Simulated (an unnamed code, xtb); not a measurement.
# CH7NO2Si: a search for the lowest isomer

Only the formula CH7NO2Si is given. Aim: find the structure of lowest free energy at 400 K, then its properties.

The funnel: GFN2-xTB relaxations, single points with a density functional, relaxations at B3LYP/6-31G*, harmonic vibrations, and a last energy at a higher level. All values are calculated.

## 1. Candidates

All bonding patterns within simple valence rules are listed by program: one Lewis structure each, at most two rings and one unusual centre or charged pair. O–O, O–halogen and N–halogen bonds and N–N–N chains are not drawn. That gives 53 candidates.

c003 CN[SiH](O)O; c034 N[Si@H](O)CO; c044 [O-][NH2+]OC[SiH3]; c052 OCON[SiH3]; c057 C[Si@H](O)[NH2+][O-]; c081 N[C@H](O)O[SiH3]; c106 CN(O)[SiH2]O; c125 CO[SiH2]ON; c127 NO[SiH2]CO; c134 ONC[SiH2]O; c154 CON(O)[SiH3]; c190 ON[C@H](O)[SiH3]; c201 NOC[SiH2]O; c209 C[N@H+]([O-])O[SiH3]; c231 [O-][NH2+]CO[SiH3]; c245 NOCO[SiH3]; c269 CONO[SiH3]; c280 C[N@+]([O-])(O)[SiH3]; c283 OCN(O)[SiH3]; c291 CO[SiH2]NO; c298 [O-][N@H+]([SiH3])CO; c324 CO[Si@H](N)O; c332 CN(O)O[SiH3]; c334 [O-][NH2+][C@H](O)[SiH3]; c342 NO[C@H](O)[SiH3]; c352 ONOC[SiH3]; c355 [O-][NH2+]C[SiH2]O; c367 CNO[SiH2]O; c375 N[SiH2]OCO; c408 ONCO[SiH3]; c505 C[Si@H](O)ON; c524 OCNO[SiH3]; c534 C[SiH2]N(O)O; c546 NC[SiH](O)O; c569 NC(O)(O)[SiH3]; c596 OC[SiH2]NO; c621 C[N@H+]([O-])[SiH2]O; c659 C[Si](N)(O)O; c723 N[C@H](O)[SiH2]O; c737 CO[SiH2][NH2+][O-]; and 13 more.

Candidates are built by distance geometry, with a force field where one applies, in up to four conformers (letters a to d).

## 2. Cheap relaxation of all starts

All 98 starts are relaxed the same way. One of them, c324b (enumerated, embedded by distance geometry and MMFF94), in full:

The input, start.xyz:

```xyz
12
c324b
C     -0.938214    -0.444290    -1.243328
N      0.477190     2.494771    -0.505754
O     -0.925966     0.275772    -0.021863
O     -1.188725     2.465546     1.459679
Si    -1.062843     1.882094    -0.074073
H     -1.877374    -0.267858    -1.783824
H     -0.862251    -1.485732    -1.049947
H     -0.051508    -0.210836    -1.833025
H     -2.083313     2.405160    -0.966905
H      0.473185     3.492680    -0.388378
H      1.167896     2.095598     0.132612
H     -1.354589     1.775916     2.112663
```

Launch:

```sh
$ xtb start.xyz --gfn 2 --opt
```

The program printed, shortened:

```text
* xtb version 6.7.1
[...]
          :  # basis functions                  33          :
[...]
          :  # electrons                        32          :
[...]
          :  Hamiltonian                  GFN2-xTB          :
[...]
          :  net charge                          0          :
          :  unpaired electrons                  0          :
[...]
   *** convergence criteria satisfied after 12 iterations ***
[...]
   *** GEOMETRY OPTIMIZATION CONVERGED AFTER 20 ITERATIONS ***
[...]
   *** convergence criteria satisfied after 3 iterations ***
[...]
         ::                     SUMMARY                     ::
         :::::::::::::::::::::::::::::::::::::::::::::::::::::
         :: total energy             -18.600862846649 Eh    ::
         :: gradient norm              0.000576836842 Eh/a0 ::
         :: HOMO-LUMO gap              7.276933237033 eV    ::
         ::.................................................::
         :: SCC energy               -18.767570857145 Eh    ::
         :: -> isotropic ES            0.072703602246 Eh    ::
         :: -> anisotropic ES          0.001604432857 Eh    ::
         :: -> anisotropic XC          0.000466562596 Eh    ::
         :: -> dispersion             -0.006345709740 Eh    ::
         :: repulsion energy           0.166708010497 Eh    ::
         :: add. restraining           0.000000000000 Eh    ::
         :: total charge               0.000000000000 e     ::
         :::::::::::::::::::::::::::::::::::::::::::::::::::::
[...]
        16        2.0000           -0.3821543             -10.3989 (HOMO)
        17                         -0.1147320              -3.1220 (LUMO)
[...]
          | TOTAL ENERGY              -18.600862846649 Eh   |
          | GRADIENT NORM               0.000576836842 Eh/α |
          | HOMO-LUMO GAP               7.276933237033 eV   |
           -------------------------------------------------
[...]
```

## 3. Distinct minima at GFN2-xTB

98 of the 98 relaxations converged; 4 ended on a minimum already found. 94 distinct structures remain, the lowest 22 here:

| label | start | SMILES after | spin | energy (kcal/mol) | note |
| --- | --- | --- | --- | --- | --- |
| c003b | drawn | CN[SiH](O)O | singlet | 0.0 |  |
| c003a | drawn | CN[SiH](O)O | singlet | 0.1 |  |
| c324b | drawn | CO[Si@H](N)O | singlet | 3.8 |  |
| c324a | drawn | CO[Si@H](N)O | singlet | 4.0 |  |
| c659a | drawn | C[Si](N)(O)O | singlet | 7.4 |  |
| c818a | drawn | NCO[SiH2]O | singlet | 12.2 |  |
| c818b | drawn | NCO[SiH2]O | singlet | 13.8 |  |
| c546a | drawn | NC[SiH](O)O | singlet | 25.1 |  |
| c546b | drawn | NC[SiH](O)O | singlet | 25.9 |  |
| c982b | drawn | OCN[SiH2]O | singlet | 29.8 |  |
| c375b | drawn | N[SiH2]OCO | singlet | 31.7 |  |
| c982a | drawn | OCN[SiH2]O | singlet | 32.2 |  |
| c375a | drawn | N[SiH2]OCO | singlet | 33.4 |  |
| c081a | drawn | N[C@H](O)O[SiH3] | singlet | 37.4 |  |
| c034b | drawn | N[Si@H](O)CO | singlet | 43.2 |  |
| c367b | drawn | CNO[SiH2]O | singlet | 43.3 |  |
| c367a | drawn | CNO[SiH2]O | singlet | 44.5 |  |
| c034a | drawn | N[Si@H](O)CO | singlet | 45.0 |  |
| c621b | drawn | CNO[SiH2]O | singlet | 45.4 | bonds changed |
| c749a | drawn | OC(O)N[SiH3] | singlet | 53.0 |  |
| c749b | drawn | OC(O)N[SiH3] | singlet | 53.1 |  |
| c737a | drawn | CO[SiH2]ON | singlet | 53.4 | bonds changed |

## 4. Screening with a density functional

A choice of the minima (the low ones first, two conformers of a pattern at most, up to a cap) and the lowest that fell apart get a single point at r2SCAN-D4/def2-SVP on the tight-binding geometry, and one at HF/STO-3G for comparison. The lowest singlets are also tried as triplets at the same geometry (label ending in t). The first, c003b:

The input, input.yaml:

```yaml
crystal:
  periodic: [false, false, false]
  atoms:
    - symbol: C
      position_ang: [1.324623, 1.974789, 0.881900]
    - symbol: N
      position_ang: [1.411131, 1.098482, -0.262068]
    - symbol: O
      position_ang: [-0.591654, -0.817068, 0.125837]
    - symbol: O
      position_ang: [0.513342, -0.593407, -2.211409]
    - symbol: Si
      position_ang: [0.053160, 0.265896, -0.900855]
    - symbol: H
      position_ang: [1.322981, 1.429625, 1.832078]
    - symbol: H
      position_ang: [0.398328, 2.540264, 0.815426]
    - symbol: H
      position_ang: [2.164120, 2.673493, 0.882069]
    - symbol: H
      position_ang: [2.298647, 0.616747, -0.284145]
    - symbol: H
      position_ang: [-0.935306, 1.281079, -1.247656]
    - symbol: H
      position_ang: [-1.053949, -1.575802, -0.219489]
    - symbol: H
      position_ang: [0.982284, -0.145225, -2.907218]
basis:
  gaussian: {orbitals: def2-SVP}
hamiltonian: {xc: r2scan, dispersion: d4}
scf: {lower_state_search: off}
```

Launch:

```sh
$ dft run input.yaml --threads 2 --pin off --max-ram 4350MiB --events-out events.jsonl --progress --plain --runs-dir runs
```

The program printed, shortened:

```text
Warning: RAYON_NUM_THREADS=2 ignored (pool sized by the plan → 2); use --threads N
Functional definition: r2SCAN
  name "r2SCAN"
[...]
1218 factors; their error is unknown
[...]
mean field -14603.75714804 eV, -536.6781764084 hartree, gradient 5.1e-6 eV, S^2 0.000000; 0 other end points of the search recorded, 0 dependent functions left out
reference -14603.75715847 eV, -536.6781767915 hartree; 25, 25 occupied and 84, 84 virtual orbitals, 1218 factors
Total energy: -14603.81504419 eV, -536.6803040525 hartree
Checks for a lower state left out: stability, starts, cluster_reference, orbital_swaps, neighbouring_geometries, increment
```

Run time: 1.9 s. Hardware: 2 threads of Arm Neoverse V1, shared host.

Relative energies in kcal/mol, each column from its lowest structure that stays in one piece:

| label | SMILES | spin | GFN2-xTB | HF/STO-3G | r2SCAN-D4/def2-SVP |
| --- | --- | --- | --- | --- | --- |
| c659a | C[Si](N)(O)O | singlet | 7.4 | 0.0 | 0.0 |
| c003b | CN[SiH](O)O | singlet | 0.0 | 16.9 | 20.1 |
| c003a | CN[SiH](O)O | singlet | 0.1 | 18.4 | 21.7 |
| c324a | CO[Si@H](N)O | singlet | 4.0 | 13.9 | 22.3 |
| c324b | CO[Si@H](N)O | singlet | 3.8 | 13.6 | 23.0 |
| c818b | NCO[SiH2]O | singlet | 13.8 | 35.2 | 45.8 |
| c818a | NCO[SiH2]O | singlet | 12.2 | 34.9 | 47.2 |
| c044b | C=O.NO[SiH3] | singlet | 109.7 | 117.8 | 143.4 |
| c659at | C[Si](N)(O)O | triplet | – | – | 159.3 |
| c003bt | CN[SiH](O)O | triplet | – | – | 168.5 |

## 5. A second chance for lost patterns

Some ordinary bonding patterns rearranged or fell apart under GFN2-xTB. Their starts are relaxed at r2SCAN-D4/def2-SVP instead (label ending in r). The first, c057ar:

The input, input.yaml:

```yaml
crystal:
  periodic: [false, false, false]
  atoms:
    - {symbol: C, position_ang: [1.351722, -1.088595, -0.663236]}
    - {symbol: "N", position_ang: [1.248956, 0.946383, 1.534669]}
    - {symbol: O, position_ang: [-0.768888, -0.855152, 1.279983]}
    - {symbol: O, position_ang: [0.371247, 1.795385, 0.993343]}
    - {symbol: Si, position_ang: [0.849492, -0.674551, 1.067411]}
    - {symbol: H, position_ang: [2.476742, -0.928926, -0.827916]}
    - {symbol: H, position_ang: [0.871785, -0.362555, -1.363112]}
    - {symbol: H, position_ang: [1.143517, -2.040145, -0.997331]}
    - {symbol: H, position_ang: [1.574526, -1.601461, 1.982955]}
    - {symbol: H, position_ang: [-1.248426, 0.024716, 1.105612]}
    - {symbol: H, position_ang: [1.316093, 0.941154, 2.555515]}
    - {symbol: H, position_ang: [2.235393, 1.125370, 1.260097]}
basis:
  gaussian:
    orbitals: def2-SVP
hamiltonian:
  xc: r2scan
  dispersion: d4
scf:
  lower_state_search: off
relax:
  f_tol: 0.01
```

Launch:

```sh
$ dft run input.yaml --threads 2 --pin off --max-ram 4350MiB --events-out events.jsonl --progress --plain --runs-dir runs
```

The program printed, shortened:

```text
Warning: RAYON_NUM_THREADS=2 ignored (pool sized by the plan → 2); use --threads N
[...]
[... 2 set-up lines as earlier in the session ...]
[...]
1218 factors; their error is unknown
[...]
mean field -14599.78032364 eV, -536.5320308074 hartree, gradient 7.2e-6 eV, S^2 0.000000; 0 other end points of the search recorded, 0 dependent functions left out
[...]
reference -14599.78033321 eV, -536.5320311589 hartree; 25, 25 occupied and 84, 84 virtual orbitals, 1218 factors
[...]
Atom 8 at     1.361652    -1.772835     1.982381 Å, force     0.001663     0.003283    -0.002047 eV/Å
Atom 9 at    -0.719494     0.697759     1.462638 Å, force    -0.000335    -0.002103    -0.001433 eV/Å
Atom 10 at     1.681342     0.937828     2.372098 Å, force     0.003365     0.005722     0.003540 eV/Å
Atom 11 at     1.681083     1.414496     0.793570 Å, force    -0.006227    -0.004138     0.001016 eV/Å
Dipole moment:     1.121069     0.241614    -0.088215 e Å
Checks for a lower state left out: stability, starts, cluster_reference, orbital_swaps, neighbouring_geometries, increment
```

Run time: 78 s. Hardware: 2 threads of Arm Neoverse V1, shared host.

Energies at r2SCAN-D4/def2-SVP after that relaxation, from the lowest structure of the screen (which was not relaxed at this level):

| label | SMILES | spin | energy (kcal/mol) |
| --- | --- | --- | --- |
| c057ar | C[Si@H]([O-])[NH2+]O | singlet | 94.1 |

## 6. Relaxing the best candidates

3 candidates are relaxed at B3LYP/6-31G* (chosen among the lowest in one piece). The first, c659a:

The input, input.yaml:

```yaml
crystal:
  periodic: [false, false, false]
  atoms:
    - {symbol: C, position_ang: [-0.633716, 1.459709, 0.129354]}
    - {symbol: "N", position_ang: [2.061033, 0.483163, 0.671574]}
    - {symbol: O, position_ang: [0.517906, -0.963103, -1.069961]}
    - {symbol: O, position_ang: [1.442431, 1.294062, -1.925225]}
    - {symbol: Si, position_ang: [0.875805, 0.558734, -0.582779]}
    - {symbol: H, position_ang: [-1.481873, 1.398509, -0.546668]}
    - {symbol: H, position_ang: [-0.423616, 2.511549, 0.292292]}
    - {symbol: H, position_ang: [-0.939904, 1.036466, 1.080587]}
    - {symbol: H, position_ang: [2.915991, -0.008844, 0.462796]}
    - {symbol: H, position_ang: [2.284323, 1.340551, 1.148996]}
    - {symbol: H, position_ang: [0.231395, -1.593744, -0.416379]}
    - {symbol: H, position_ang: [1.074026, 1.055861, -2.771685]}
basis:
  gaussian:
    orbitals: 6-31G_st_-spherical.json
hamiltonian:
  xc: {name: B3LYP}
scf:
  lower_state_search: "off"
relax:
  f_tol: 0.003
```

The basis set 6-31G* is read from a file made from the Basis Set Exchange's data (not shown).

Launch:

```sh
$ dft run input.yaml --threads 2 --pin off --max-ram 4350MiB --events-out events.jsonl --progress --plain --runs-dir runs
```

The program printed, shortened:

```text
Warning: RAYON_NUM_THREADS=2 ignored (pool sized by the plan → 2); use --threads N
[...]
Functional definition: B3LYP
  name "B3LYP"
[...]
1006 factors; integrals over basis functions are off by at most 3.9e-4 eV
[...]
mean field -14616.00657933 eV, -537.1283347054 hartree, gradient 2.8e-6 eV, S^2 0.000000; 0 other end points of the search recorded, 0 dependent functions left out
[...]
Atom 8 at     2.936117     0.091575     0.324009 Å, force    -0.000236    -0.000119    -0.000262 eV/Å
Atom 9 at     2.123378     1.185408     1.270696 Å, force    -0.000257    -0.000192    -0.000472 eV/Å
Atom 10 at     0.499847    -1.628091    -0.419440 Å, force     0.000049     0.000074     0.000129 eV/Å
Atom 11 at     1.419084     0.793439    -2.738760 Å, force     0.000156    -0.000320     0.000054 eV/Å
Dipole moment:     0.245869    -0.143710     0.269047 e Å
Checks for a lower state left out: stability, starts, cluster_reference, orbital_swaps, neighbouring_geometries, increment
```

Wall time 48 s (2 threads of Arm Neoverse V1, shared host).

Energy change by step (eV): 0.0000, -0.0439, -0.0625, -0.0690, -0.0715, -0.0755, -0.0785, -0.0779, -0.0815, -0.0844, -0.0862, -0.0870, -0.0872, -0.0874, -0.0874, -0.0876, -0.0872, -0.0876, -0.0877, -0.0877, -0.0877, -0.0877.

After the run. Bond lengths: C1–Si5 1.869 Å, N2–Si5 1.734 Å, O3–Si5 1.671 Å, O4–Si5 1.666 Å, C1–H6 1.095 Å, C1–H7 1.097 Å, C1–H8 1.096 Å, N2–H9 1.015 Å, N2–H10 1.014 Å, O3–H11 0.968 Å, O4–H12 0.968 Å. Some angles: C1–Si5–N2 107.5°, C1–Si5–O3 115.2°, C1–Si5–O4 107.2°, N2–Si5–O3 107.0°, N2–Si5–O4 116.5°, O3–Si5–O4 103.7°, Si5–C1–H6 110.2°, Si5–C1–H7 111.0°, Si5–C1–H8 112.0°, Si5–N2–H9 119.2°.

## 7. Ranking at B3LYP/6-31G*

| label | spin | r2SCAN-D4/def2-SVP (kcal/mol) | B3LYP/6-31G*, relaxed (kcal/mol) | time |
| --- | --- | --- | --- | --- |
| c659a | singlet | 0.0 | 0.0 | 48 s |
| c003a | singlet | 21.7 | 16.1 | 55 s |
| c003b | singlet | 20.1 | 16.8 | 37 s |

c659a: Bond lengths: C1–Si5 1.869 Å, N2–Si5 1.734 Å, O3–Si5 1.671 Å, O4–Si5 1.666 Å, C1–H6 1.095 Å, C1–H7 1.097 Å, C1–H8 1.096 Å, N2–H9 1.015 Å, N2–H10 1.014 Å, O3–H11 0.968 Å, O4–H12 0.968 Å. Some angles: C1–Si5–N2 107.5°, C1–Si5–O3 115.2°, C1–Si5–O4 107.2°, N2–Si5–O3 107.0°, N2–Si5–O4 116.5°, O3–Si5–O4 103.7°, Si5–C1–H6 110.2°, Si5–C1–H7 111.0°, Si5–C1–H8 112.0°, Si5–N2–H9 119.2°.

c003a: Bond lengths: C1–N2 1.457 Å, N2–Si5 1.713 Å, O3–Si5 1.664 Å, O4–Si5 1.662 Å, C1–H6 1.095 Å, C1–H7 1.100 Å, C1–H8 1.098 Å, N2–H9 1.013 Å, Si5–H10 1.485 Å, O3–H11 0.967 Å, O4–H12 0.969 Å. Some angles: C1–N2–Si5 126.6°, N2–Si5–O3 102.6°, N2–Si5–O4 109.9°, O3–Si5–O4 115.4°, C1–N2–H9 114.5°, Si5–N2–H9 117.1°, N2–C1–H6 109.3°, N2–C1–H7 113.2°, N2–C1–H8 111.3°, N2–Si5–H10 118.4°.

c003b: Bond lengths: C1–N2 1.460 Å, N2–Si5 1.716 Å, O3–Si5 1.660 Å, O4–Si5 1.667 Å, C1–H6 1.100 Å, C1–H7 1.094 Å, C1–H8 1.098 Å, N2–H9 1.015 Å, Si5–H10 1.484 Å, O3–H11 0.968 Å, O4–H12 0.967 Å. Some angles: C1–N2–Si5 125.4°, N2–Si5–O3 113.5°, N2–Si5–O4 111.6°, O3–Si5–O4 103.2°, C1–N2–H9 113.1°, Si5–N2–H9 117.8°, N2–C1–H6 112.9°, N2–C1–H7 109.2°, N2–C1–H8 111.3°, N2–Si5–H10 104.8°.

## 8. Harmonic analysis of the finalists

The lowest few in one piece go on as finalists. Harmonic vibrations at B3LYP/6-31G* test each finalist and give the zero-point energy and the thermal terms. The first, c659a:

The input, input.yaml:

```yaml
crystal:
  periodic: [false, false, false]
  atoms:
    - {symbol: C, position_ang: [-0.638578, 1.523029, 0.173580]}
    - {symbol: N, position_ang: [2.020899, 0.432110, 0.599525]}
    - {symbol: O, position_ang: [0.408483, -0.963556, -1.116876]}
    - {symbol: O, position_ang: [1.192065, 1.379739, -2.003244]}
    - {symbol: Si, position_ang: [0.778552, 0.581963, -0.600466]}
    - {symbol: H, position_ang: [-1.507841, 1.512689, -0.492505]}
    - {symbol: H, position_ang: [-0.367735, 2.572308, 0.341673]}
    - {symbol: H, position_ang: [-0.940471, 1.092301, 1.134711]}
    - {symbol: H, position_ang: [2.936117, 0.091575, 0.324009]}
    - {symbol: H, position_ang: [2.123378, 1.185408, 1.270696]}
    - {symbol: H, position_ang: [0.499847, -1.628091, -0.419440]}
    - {symbol: H, position_ang: [1.419084, 0.793439, -2.738760]}
basis:
  gaussian:
    orbitals: 6-31G_st_-spherical.json
magnetization:
  spin_polarized: false
hamiltonian:
  xc: {name: B3LYP}
scf:
  lower_state_search: off
phonons: {}
```

The basis set 6-31G* is read from a file made from the Basis Set Exchange's data (not shown).

Launch:

```sh
$ dft run input.yaml --threads 2 --pin off --max-ram 4350MiB --events-out events.jsonl --progress --plain --runs-dir runs
```

The program printed, shortened:

```text
Warning: RAYON_NUM_THREADS=2 ignored (pool sized by the plan → 2); use --threads N
[... 2 set-up lines as earlier in the session ...]
[...]
1009 factors; integrals over basis functions are off by at most 4.0e-4 eV
[...]
mean field -14616.09434341 eV, -537.1315599756 hartree, gradient 6.6e-6 eV, S^2 0.000000; 0 other end points of the search recorded, 0 dependent functions left out
[...]
Atom 11 at     1.419084     0.793439    -2.738760 Å, force     0.000149    -0.000356     0.000017 eV/Å
Dipole moment:     0.245862    -0.143717     0.269053 e Å
Vibrations: 79.06 127.86 211.10 224.91 251.57 284.82 312.54 335.03 391.73 503.24 660.47 750.90 791.67 814.86 851.00 872.29 881.35 963.78 983.17 1340.92 1498.27 1498.58 1631.47 3051.59 3121.65 3133.16 3543.00 3632.22 3799.22 3800.16 cm⁻¹, zero-point energy 2.500861 eV
Checks for a lower state left out: stability, starts, cluster_reference, orbital_swaps, neighbouring_geometries, increment
```

Run time: 2.1 min. Hardware: 2 threads of Arm Neoverse V1, shared host.

## 9. Thermal terms of the finalists

At 400 K and 1 atm, ideal gas, rigid rotor and harmonic oscillator:

| label | SMILES | spin | point group | lowest mode (cm⁻¹) | zero-point (kcal/mol) | G − E (kcal/mol) |
| --- | --- | --- | --- | --- | --- | --- |
| c659a | C[Si](N)(O)O | singlet | C1 | 79 | 57.7 | 28.0 |
| c003a | CN[SiH](O)O | singlet | C1 | 80 | 58.1 | 28.9 |
| c003b | CN[SiH](O)O | singlet | C1 | 58 | 57.8 | 27.9 |

Chiral structures get −RT ln 2 for their mirror image.

## 10. The final energy

Each finalist gets a single point at CCSD(T)/def2-SVP + MP2/def2-TZVPP - MP2/def2-SVP.

c659a, CCSD(T)/def2-SVP:

input.yaml, as its differences from that of step 8:

```diff
@@ -1 +1,4 @@
+basis:
+  gaussian:
+    orbitals: def2-SVP
 crystal:
@@ -15,11 +18,4 @@
     - {symbol: H, position_ang: [1.419084, 0.793439, -2.738760]}
-basis:
-  gaussian:
-    orbitals: 6-31G_st_-spherical.json
-magnetization:
-  spin_polarized: false
-hamiltonian:
-  xc: {name: B3LYP}
-scf:
-  lower_state_search: off
-phonons: {}
+correlation:
+  method: ccsd_t
+  frozen_orbitals: {C: 1, H: 0, O: 1, "N": 1, Si: 5}
```

Launch:

```sh
$ dft run input.yaml --threads 2 --pin off --max-ram 4350MiB --events-out events.jsonl --progress --plain --runs-dir runs
```

The program printed, shortened:

```text
Warning: RAYON_NUM_THREADS=2 ignored (pool sized by the plan → 2); use --threads N
Functional definition: HF
  name "HF"
[...]
1079 factors; integrals over basis functions are off by at most 1.3e-3 eV
[...]
mean field -14555.77450869 eV, -534.9148469362 hartree, gradient 2.2e-6 eV, S^2 0.000000; 0 other end points of the search recorded, 0 dependent functions left out
9 core orbitals not correlated: weight in the atoms' cores, before any rotation towards them, 1.000 or more for the frozen orbitals, at most 0.000 for the correlated occupied ones
reference -14555.77450869 eV, -534.9148469362 hartree; 16, 16 occupied and 84, 84 virtual orbitals, 1079 factors
second order -21.36105646 eV of doubles, -0.00000000 eV of singles
cycle   1  -21.92885585 eV  change   -5.7e-1 eV  update   9.1e-2
[...]
cycle   9  -22.50178067 eV  change    3.7e-6 eV  update   1.0e-5
perturbative correction -0.51788251 eV, -0.0190318313 hartree
Total energy: -14578.79417188 eV, -535.7608039549 hartree
```

Wall time 12 s (2 threads of Arm Neoverse V1, shared host).

## 11. c659a at MP2/def2-TZVPP

The input, input.yaml:

```yaml
crystal:
  periodic: [false, false, false]
  atoms:
    - symbol: C
      position_ang: [-0.638578, 1.523029, 0.173580]
    - symbol: "N"
      position_ang: [2.020899, 0.432110, 0.599525]
    - symbol: O
      position_ang: [0.408483, -0.963556, -1.116876]
    - symbol: O
      position_ang: [1.192065, 1.379739, -2.003244]
    - symbol: Si
      position_ang: [0.778552, 0.581963, -0.600466]
    - symbol: H
      position_ang: [-1.507841, 1.512689, -0.492505]
    - symbol: H
      position_ang: [-0.367735, 2.572308, 0.341673]
    - symbol: H
      position_ang: [-0.940471, 1.092301, 1.134711]
    - symbol: H
      position_ang: [2.936117, 0.091575, 0.324009]
    - symbol: H
      position_ang: [2.123378, 1.185408, 1.270696]
    - symbol: H
      position_ang: [0.499847, -1.628091, -0.419440]
    - symbol: H
      position_ang: [1.419084, 0.793439, -2.738760]
basis:
  gaussian: {orbitals: def2-TZVPP}
magnetization: {spin_polarized: false, initial_magnetization: 0}
correlation: {method: mp2, frozen_orbitals: {C: 1, H: 0, O: 1, "N": 1, Si: 5}}
```

Launch:

```sh
$ dft run input.yaml --threads 2 --pin off --max-ram 4350MiB --events-out events.jsonl --progress --plain --runs-dir runs
```

The program printed, shortened:

```text
Warning: RAYON_NUM_THREADS=2 ignored (pool sized by the plan → 2); use --threads N
[... 2 set-up lines as earlier in the session ...]
[...]
1561 factors; integrals over basis functions are off by at most 1.1e-3 eV
[...]
mean field -14567.28701125 eV, -535.3379236015 hartree, gradient 2.3e-6 eV, S^2 0.000000; 0 other end points of the search recorded, 0 dependent functions left out
9 core orbitals not correlated: weight in the atoms' cores, before any rotation towards them, 1.000 or more for the frozen orbitals, at most 0.000 for the correlated occupied ones
reference -14567.28701125 eV, -535.3379236015 hartree; 16, 16 occupied and 239, 239 virtual orbitals, 1561 factors
second order -27.14359122 eV of doubles, -0.00000000 eV of singles
Total energy: -14594.43060246 eV, -536.3354321801 hartree
```

Wall time 6.9 s (2 threads of Arm Neoverse V1, shared host).

[end of part 1 of 2]
